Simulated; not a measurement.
# H3NOSi: interaction energy of a dimer with the counterpoise correction from a Python script

How strongly do two molecules of H3NOSi bind, and how much of that is basis error? The task is the interaction energy of a dimer with the counterpoise correction, for H3NOSi. SMILES: N[Si]O.

Computed with an electronic-structure code through its Python package. Level of theory: PBE0+D4/def2-SVPD.

**1. Starting point**

Bond lengths: N1–Si2 1.634 Å, Si2–O3 1.627 Å, N1–H4 1.005 Å, N1–H5 1.052 Å, O3–H6 0.966 Å. Angles: N1–Si2–O3 99.4°, Si2–N1–H4 110.4°, Si2–N1–H5 111.4°, H4–N1–H5 99.5°, Si2–O3–H6 117.3°.

The script holds or builds the structure itself.

**2. Script**

h3nosi.py reads:

```python
'''Binding of a H3NOSi dimer at a trial geometry.'''

import dft

FIRST = [
    ('N', (-0.8283, 0.003, -0.2548)),
    ('Si', (0.6304, -0.6052, -0.6716)),
    ('O', (1.4819, -0.1858, 0.6496)),
    ('H', (-1.4844, -0.1158, -1.0062)),
    ('H', (-0.8069, 1.0542, -0.2073)),
    ('H', (1.0075, -0.1506, 1.4903)),
]
SECOND = [
    ('N', (-2.3583, -0.3779, -3.5244)),
    ('Si', (-3.5281, 0.7635, -3.5177)),
    ('O', (-4.7489, -0.1017, -4.1561)),
    ('H', (-1.4877, 0.0117, -3.2092)),
    ('H', (-2.0851, -0.6424, -4.5058)),
    ('H', (-4.7638, -1.05, -3.9728)),
]

def energy(atoms, ghosts=()):
    molecule = dft.Crystal.molecule()
    for symbol, xyz in atoms:
        molecule = molecule.atom(symbol, xyz)
    calc = (
        molecule.calculation()
        .basis(gaussian='def2-SVPD')
        .functional('pbe0', dispersion='d4')
    )
    deck = calc.input()
    if ghosts:
        deck = deck.set(dft.key.basis.gaussian.ghost_atoms, [{'symbol': s, 'position_ang': list(xyz)} for s, xyz in ghosts])
    return dft.Session.from_dict(deck).plan().execute().report['free_energy_ev']


def main() -> None:
    # monomers in their own basis and in the basis of the dimer
    both = energy(FIRST + SECOND)
    alone = energy(FIRST) + energy(SECOND)
    ghosted = energy(FIRST, SECOND) + energy(SECOND, FIRST)
    print(f'dimer {both:.6f} eV')
    print(f'interaction, uncorrected   {23.060548 * (both - alone):8.3f} kcal/mol')
    print(f'interaction, counterpoise  {23.060548 * (both - ghosted):8.3f} kcal/mol')
    print(f'basis-set superposition    {23.060548 * (alone - ghosted):8.3f} kcal/mol')


if __name__ == '__main__':
    main()
```

**3. The input behind the calls**

The engine receives this input (first run):

```yaml
crystal:
  periodic: [false, false, false]
  atoms:
    - { symbol: "N", position_ang: [-0.8283, 0.003, -0.2548] }
    - { symbol: Si, position_ang: [0.6304, -0.6052, -0.6716] }
    - { symbol: O, position_ang: [1.4819, -0.1858, 0.6496] }
    - { symbol: H, position_ang: [-1.4844, -0.1158, -1.0062] }
    - { symbol: H, position_ang: [-0.8069, 1.0542, -0.2073] }
    - { symbol: H, position_ang: [1.0075, -0.1506, 1.4903] }
    - { symbol: "N", position_ang: [-2.3583, -0.3779, -3.5244] }
    - { symbol: Si, position_ang: [-3.5281, 0.7635, -3.5177] }
    - { symbol: O, position_ang: [-4.7489, -0.1017, -4.1561] }
    - { symbol: H, position_ang: [-1.4877, 0.0117, -3.2092] }
    - { symbol: H, position_ang: [-2.0851, -0.6424, -4.5058] }
    - { symbol: H, position_ang: [-4.7638, -1.05, -3.9728] }
basis:
  gaussian:
    orbitals: def2-SVPD
hamiltonian:
  xc: pbe0
  dispersion: d4
```

**4. The run**

The run is started by

```console
python h3nosi.py
```

The program printed:

```text
dimer -22903.891899 eV
interaction, uncorrected     -2.098 kcal/mol
interaction, counterpoise    -1.352 kcal/mol
basis-set superposition       0.747 kcal/mol
```

It took 24 s on 1 thread of Arm Neoverse V1, shared host; peak memory 0.46 GiB.

**5. What changed from run to run**

The engine's inputs for some of the other runs:

Run 2, against run 1:

```diff
@@ -10,6 +9,0 @@
-    - { symbol: "N", position_ang: [-2.3583, -0.3779, -3.5244] }
-    - { symbol: Si, position_ang: [-3.5281, 0.7635, -3.5177] }
-    - { symbol: O, position_ang: [-4.7489, -0.1017, -4.1561] }
-    - { symbol: H, position_ang: [-1.4877, 0.0117, -3.2092] }
-    - { symbol: H, position_ang: [-2.0851, -0.6424, -4.5058] }
-    - { symbol: H, position_ang: [-4.7638, -1.05, -3.9728] }
```

Run 3, against run 1:

```diff
@@ -4,6 +3,0 @@
-    - { symbol: "N", position_ang: [-0.8283, 0.003, -0.2548] }
-    - { symbol: Si, position_ang: [0.6304, -0.6052, -0.6716] }
-    - { symbol: O, position_ang: [1.4819, -0.1858, 0.6496] }
-    - { symbol: H, position_ang: [-1.4844, -0.1158, -1.0062] }
-    - { symbol: H, position_ang: [-0.8069, 1.0542, -0.2073] }
-    - { symbol: H, position_ang: [1.0075, -0.1506, 1.4903] }
```

Run 5, against run 1:

```diff
@@ -4,6 +3,0 @@
-    - { symbol: "N", position_ang: [-0.8283, 0.003, -0.2548] }
-    - { symbol: Si, position_ang: [0.6304, -0.6052, -0.6716] }
-    - { symbol: O, position_ang: [1.4819, -0.1858, 0.6496] }
-    - { symbol: H, position_ang: [-1.4844, -0.1158, -1.0062] }
-    - { symbol: H, position_ang: [-0.8069, 1.0542, -0.2073] }
-    - { symbol: H, position_ang: [1.0075, -0.1506, 1.4903] }
@@ -18,0 +13,7 @@
+    ghost_atoms:
+      - { symbol: "N", position_ang: [-0.8283, 0.003, -0.2548] }
+      - { symbol: Si, position_ang: [0.6304, -0.6052, -0.6716] }
+      - { symbol: O, position_ang: [1.4819, -0.1858, 0.6496] }
+      - { symbol: H, position_ang: [-1.4844, -0.1158, -1.0062] }
+      - { symbol: H, position_ang: [-0.8069, 1.0542, -0.2073] }
+      - { symbol: H, position_ang: [1.0075, -0.1506, 1.4903] }
```

**6. Run by run**

One row for each of the 5 runs:

| run | system | ghost atoms | energy (eV) | SCF cycles | CPU time (s) |
| --- | --- | --- | --- | --- | --- |
| 1 | H6N2O2Si2 | not set | -22903.8919 | 19 | 8.5 |
| 2 | H3NOSi | not set | -11451.9006 | 16 | 1.7 |
| 3 | H3NOSi | not set | -11451.9003 | 16 | 1.7 |
| 4 | H3NOSi | a list of 6 | -11451.9155 | 16 | 5.5 |
| 5 | H3NOSi | a list of 6 | -11451.9178 | 16 | 5.5 |

Totals carry meaning only in balanced differences at one level of theory.

**7. Results**

| quantity | value |
| --- | --- |
| interaction energy, uncorrected | -2.098 kcal/mol |
| interaction energy, counterpoise | -1.352 kcal/mol |
| runs compared | 5 |

**Reading.** The counterpoise correction takes away 36 % of the apparent binding. Uncorrected it is -2.098 kcal/mol, with the counterpoise correction -1.352 kcal/mol; the difference, 0.75 kcal/mol, is the superposition error. The dimer is a generated trial pose of unrelaxed monomers, not a minimum, so the figure is no binding energy, and the basis set is small.
